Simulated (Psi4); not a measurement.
# HF/def2-SVP (core potential) run of InCl2F (SMILES [F][In]([Cl])[Cl])

Aim: the vertical singlet–triplet gap of InCl2F at HF/def2-SVP (core potential), from 2 runs. 

The calculation is run with Psi4 1.11.

2 further runs of the same task are left out: 2 set aside as unsound or not needed.

## Step 1: The system as given

InCl2F: 4 atoms, total charge 0, spin state singlet. SMILES: `[F][In]([Cl])[Cl]`. The coordinates come from a PBE0-D4/def2-TZVP relaxation.

Bond lengths: F1–In2 1.926 Å, In2–Cl3 2.285 Å, In2–Cl4 2.285 Å. Angles: F1–In2–Cl3 117.6°, F1–In2–Cl4 117.6°, Cl3–In2–Cl4 124.8°.

## Step 2: A single-point energy at HF/def2-SVP (core potential)

input.dat

```
memory 2200 MB

molecule {
  0 1
  F
  In 1 1.926496
  Cl 2 2.285137 1 117.59728
  Cl 2 2.285192 1 117.59429 3 -179.99539
  symmetry c1
}

set basis def2-SVP
set puream true
set e_convergence 1e-09
set d_convergence 1e-08
set scf_type pk

result, w = energy('scf', return_wfn=True)
oeprop(w, 'MAYER_INDICES', 'QUADRUPOLE', 'DIPOLE', title='SCF')
```

The run is started by

```sh
$ psi4 -n 1 input.dat output.dat
```

output.dat:

```text
[...]
    !!!  WARNING: ECP capability is in beta. Please check occupations closely.  !!!
[...]
  Running in c1 symmetry.
[...]
  Nuclear repulsion =  299.904196486732303
[...]
  Multiplicity = 1
[...]
  Nalpha       = 32
  Nbeta        = 32
[...]
    Number of basis functions: 76
[...]
   @RHF iter   1: -1207.30119922924041   -1.72988e+00   6.24684e-03 DIIS/ADIIS
[...]
   @RHF iter  11: -1207.40506842495120   -1.65983e-11   7.35707e-09 DIIS
[...]
    Orbital Energies [Eh]
    ---------------------
    Doubly Occupied:
       1A   -104.805161     2A   -104.805151     3A    -26.234535
       4A    -10.567473     5A    -10.567463     6A     -8.041967
       7A     -8.041957     8A     -8.039439     9A     -8.039429
      10A     -8.039283    11A     -8.039273    12A     -5.472787
      13A     -3.735147    14A     -3.730067    15A     -3.727427
      16A     -1.486464    17A     -1.150413    18A     -1.145672
      19A     -1.120423    20A     -1.118429    21A     -1.112683
      22A     -1.061873    23A     -1.054536    24A     -0.636228
      25A     -0.601999    26A     -0.598486    27A     -0.551425
      28A     -0.506198    29A     -0.489206    30A     -0.480289
      31A     -0.476216    32A     -0.472245
[...]
  @RHF Final Energy: -1207.40506842495120
   => Energetics <=
    Nuclear Repulsion Energy =            299.9041964867323031
    One-Electron Energy =               -2342.7198419876303888
    Two-Electron Energy =                 835.4105770759467759
    Total Energy =                      -1207.4050684249511960
[...]
 Multipole Moments:
 ------------------------------------------------------------------------------------
     Multipole            Electronic (a.u.)      Nuclear  (a.u.)        Total (a.u.)
 ------------------------------------------------------------------------------------
 L = 1.  Multiply by 2.5417464519 to convert [e a0] to [Debye]
 Dipole X            :          0.0019794           -0.0018540            0.0001254
 Dipole Y            :         -0.0013249            0.0011830           -0.0001419
 Dipole Z            :        -12.5902938           13.0385119            0.4482181
 Magnitude           :                                                    0.4482181
 L = 2.  Multiply by 1.3450342976 to convert [e a0^2] to [Debye ang]
 Quadrupole XX       :        -35.2654444            0.0000012          -35.2654431
 Quadrupole XY       :          0.0203933           -0.0200344            0.0003589
[...]
```

It took 1.7 s on 1 thread of Intel Xeon 6975P-C (Granite Rapids), shared host; peak memory 0.25 GiB.

## Step 3: The triplet at the same level

calc.dat

```
memory 2200 mb

molecule {
  0 3
  F      0.43633776     1.87479729     3.17266119
  In     0.03609377     0.01738548     0.06727425
  Cl     2.26804929    -3.65340752    -0.37000838
  Cl    -2.63560103     1.64727426    -2.90828851
  units au
  symmetry c1
}

set globals {
  basis def2-SVP
  reference uhf
  puream true
  e_convergence 1e-09
  d_convergence 1e-08
  scf_type pk
  maxiter 100
}

E, wfn = energy('scf', return_wfn=True)
oeprop(wfn, 'DIPOLE', 'QUADRUPOLE', 'MULLIKEN_CHARGES')
print_variables()
```

The run is started by

```sh
$ psi4 -i calc.dat -o calc.out -n 1
```

calc.out:

```text
[...]
    !!!  WARNING: ECP capability is in beta. Please check occupations closely.  !!!
[...]
  Running in c1 symmetry.
[...]
  Nuclear repulsion =  299.904224818262151
[...]
  Multiplicity = 3
[...]
  Nalpha       = 33
  Nbeta        = 31
[...]
    Number of basis functions: 76
[...]
   @UHF iter   1: -1207.08017682012201   -1.41187e+00   6.28694e-03 DIIS/ADIIS
[...]
   @UHF iter  30: -1207.20258215532795   -4.25189e-11   9.98897e-09 DIIS
[...]
   @S^2 Observed:                2.013930962E+00
[...]
  @UHF Final Energy: -1207.20258215532795
   => Energetics <=
    Nuclear Repulsion Energy =            299.9042248182621506
    One-Electron Energy =               -2342.8520619258561055
    Two-Electron Energy =                 835.7452549522658956
    Total Energy =                      -1207.2025821553279457
  UHF NO Occupations:
  HONO-2 :   31  A 1.9968219
  HONO-1 :   32  A 1.0000000
[...]
 Multipole Moments:
 ------------------------------------------------------------------------------------
     Multipole            Electronic (a.u.)      Nuclear  (a.u.)        Total (a.u.)
 ------------------------------------------------------------------------------------
 L = 1.  Multiply by 2.5417464519 to convert [e a0] to [Debye]
 Dipole X            :         -0.1074509           -1.4328124           -1.5402633
 Dipole Y            :          7.4912431           -6.6504950            0.8407481
 Dipole Z            :          9.2814931          -11.1229823           -1.8414892
 Magnitude           :                                                    2.5436884
 L = 2.  Multiply by 1.3450342976 to convert [e a0^2] to [Debye ang]
 Quadrupole XX       :       -245.0695751          207.2722479          -37.7973272
 Quadrupole XY       :        208.6402027         -207.5578495            1.0823532
[...]
  Mulliken Charges: (a.u.)
   Center  Symbol    Alpha    Beta     Spin     Total
       1     F     4.83353  4.77474  0.05880 -0.60827
       2    IN    10.50044  9.74268  0.75776  0.75687
       3    CL     8.77072  8.62899  0.14174 -0.39971
       4    CL     8.89530  7.85359  1.04171  0.25111
   Total alpha = 33.00000, Total beta = 31.00000, Total charge =  0.00000
  Variable Map:
  ----------------------------------------------------------------------------
  "CURRENT ENERGY"           =>   -1207.202582155328
  "CURRENT REFERENCE ENERGY" =>   -1207.202582155328
[...]
```

Wall time 2.2 s (1 thread of Intel Xeon 6975P-C (Granite Rapids), shared host); peak memory 0.25 GiB.

## Step 4: What came out

At HF/def2-SVP (core potential):

| quantity | value |
| --- | --- |
| singlet: total energy | -1207.40507 Eh |
| singlet: dipole moment | 1.14 D |
| singlet: HOMO energy | -12.85 eV |
| singlet: LUMO energy | 0.64 eV |
| singlet: HOMO–LUMO gap | 13.49 eV |
| triplet: total energy | -1207.20258 Eh |
| triplet: dipole moment | 6.47 D |
| triplet: HOMO energy (highest over α and β) | -6.38 eV |
| triplet: LUMO energy (lowest over α and β) | -3.74 eV |
| triplet: ⟨S²⟩ | 2.014 |
| vertical energy of the triplet above the singlet | 5.510 eV |

At this shape the triplet lies 5.51 eV (532 kJ/mol) above the singlet. Mulliken charges (triplet) run from -0.61 on F1 to +0.76 on In2; they depend strongly on the basis.
